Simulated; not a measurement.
# BrFHSi: vertical energies of changing the electron count in Python

Aim: vertical energies of changing the electron count, for BrFHSi, run from a script.

All numbers are computed with the Python package of the program. Level of theory: CCSD(T)/6-31G*.

### Step 1. The system

Bond lengths: F1–Si2 1.592 Å, Si2–Br3 2.184 Å, Si2–H4 1.493 Å. Angles: F1–Si2–Br3 106.8°, F1–Si2–H4 112.2°, Br3–Si2–H4 105.6°.

Input file brfhsi.xyz:

```xyz
4

F    -1.05400   -0.32600    1.10330
Si   -0.31410   -0.24260   -0.30330
Br    1.80370   -0.61810    0.07510
H    -0.38010    1.12640   -0.89540
```

### Step 2. The code

The input, run_ip.py:

```python
"""Vertical ionisation energy of BrFHSi."""

import dft as az

BASIS = "6-31G*"
LEVEL = "CCSD(T)"


def single_point(molecule, charge=0, unpaired=0):
    calc = molecule.calculation().basis(gaussian=BASIS).correlation(LEVEL)
    if charge:
        calc = calc.charge(charge)
    if unpaired:
        calc = calc.spin("collinear", total=unpaired)
    return calc.run(threads=1, backend="cpu").report["free_energy_ev"]


def main() -> None:
    system = az.Crystal.molecule_from_extxyz("brfhsi.xyz")

    # total-energy differences at one geometry
    parent = single_point(system, 0, 1)
    cation = single_point(system, 1, 0)
    print(f"E(N)   = {parent:.5f} eV")
    print(f"E(N-1) = {cation:.5f} eV  (0 unpaired)")
    print(f"vertical ionisation energy {cation - parent:.3f} eV")
    other = single_point(system, 1, 2)
    print(f"to the state with 2 unpaired electrons: {other - parent:.3f} eV")


if __name__ == "__main__":
    main()
```

### Step 3. What the engine is handed

The engine receives this input (first run):

```yaml
crystal:
  periodic: [false, false, false]
  atoms:
    - { symbol: F, position_ang: [-1.054, -0.326, 1.1033] }
    - { symbol: Si, position_ang: [-0.3141, -0.2426, -0.3033] }
    - { symbol: Br, position_ang: [1.8037, -0.6181, 0.0751] }
    - { symbol: H, position_ang: [-0.3801, 1.1264, -0.8954] }
basis:
  gaussian:
    orbitals: "6-31G*"
magnetization:
  spin_polarized: true
  initial_magnetization: 1.0
correlation:
  method: ccsd_t
```

### Step 4. Running it

The run is started by

```console
> python run_ip.py
```

What it wrote:

```text
E(N)   = -80589.87116 eV
E(N-1) = -80581.16179 eV  (0 unpaired)
vertical ionisation energy 8.709 eV
to the state with 2 unpaired electrons: 11.056 eV
```

Wall time 58 s (1 thread of Arm Neoverse V1, shared host); peak memory 0.36 GiB.

### Step 5. Inputs of later runs

The engine's inputs for the other runs:

Run 2, against run 1:

```diff
@@ -11,3 +11 @@
-magnetization:
-  spin_polarized: true
-  initial_magnetization: 1.0
+total_charge: 1.0
```

Run 3, against run 1:

```diff
@@ -13 +13,2 @@
-  initial_magnetization: 1.0
+  initial_magnetization: 2.0
+total_charge: 1.0
```

### Step 6. What each run gave

One row for each of the 3 runs:

```
run             system  unpaired or total moment  energy (eV)  <S²>  iterations in all  CPU time (s)
  1             BrFHSi                         1  -80589.8712  0.75                 24           9.7
  2  BrFHSi, charge +1                   not set  -80581.1618  0.00                 19           3.2
  3  BrFHSi, charge +1                         2  -80578.8151  2.01                200            45
```

Totals carry meaning only in balanced differences at one level of theory.

### Step 7. Outcome

```
                  quantity     value
vertical ionisation energy  8.709 eV
             runs compared         3
```

**Reading.** The ionisation energy is a difference of two total energies at the neutral geometry. In CPU time, run 3 cost about 14 times as much as run 2. Caveats:
- The geometry is a force-field or estimated start, not a minimum of this method, and the basis set is short of its limit. All parts are taken at fixed geometry, without zero-point energy. At an unrelaxed start these energies can be a whole eV from those at the minimum, and a small affinity can change sign.
- Only the spin states typed were run; another state of an ion can lie lower, by up to an eV or two.
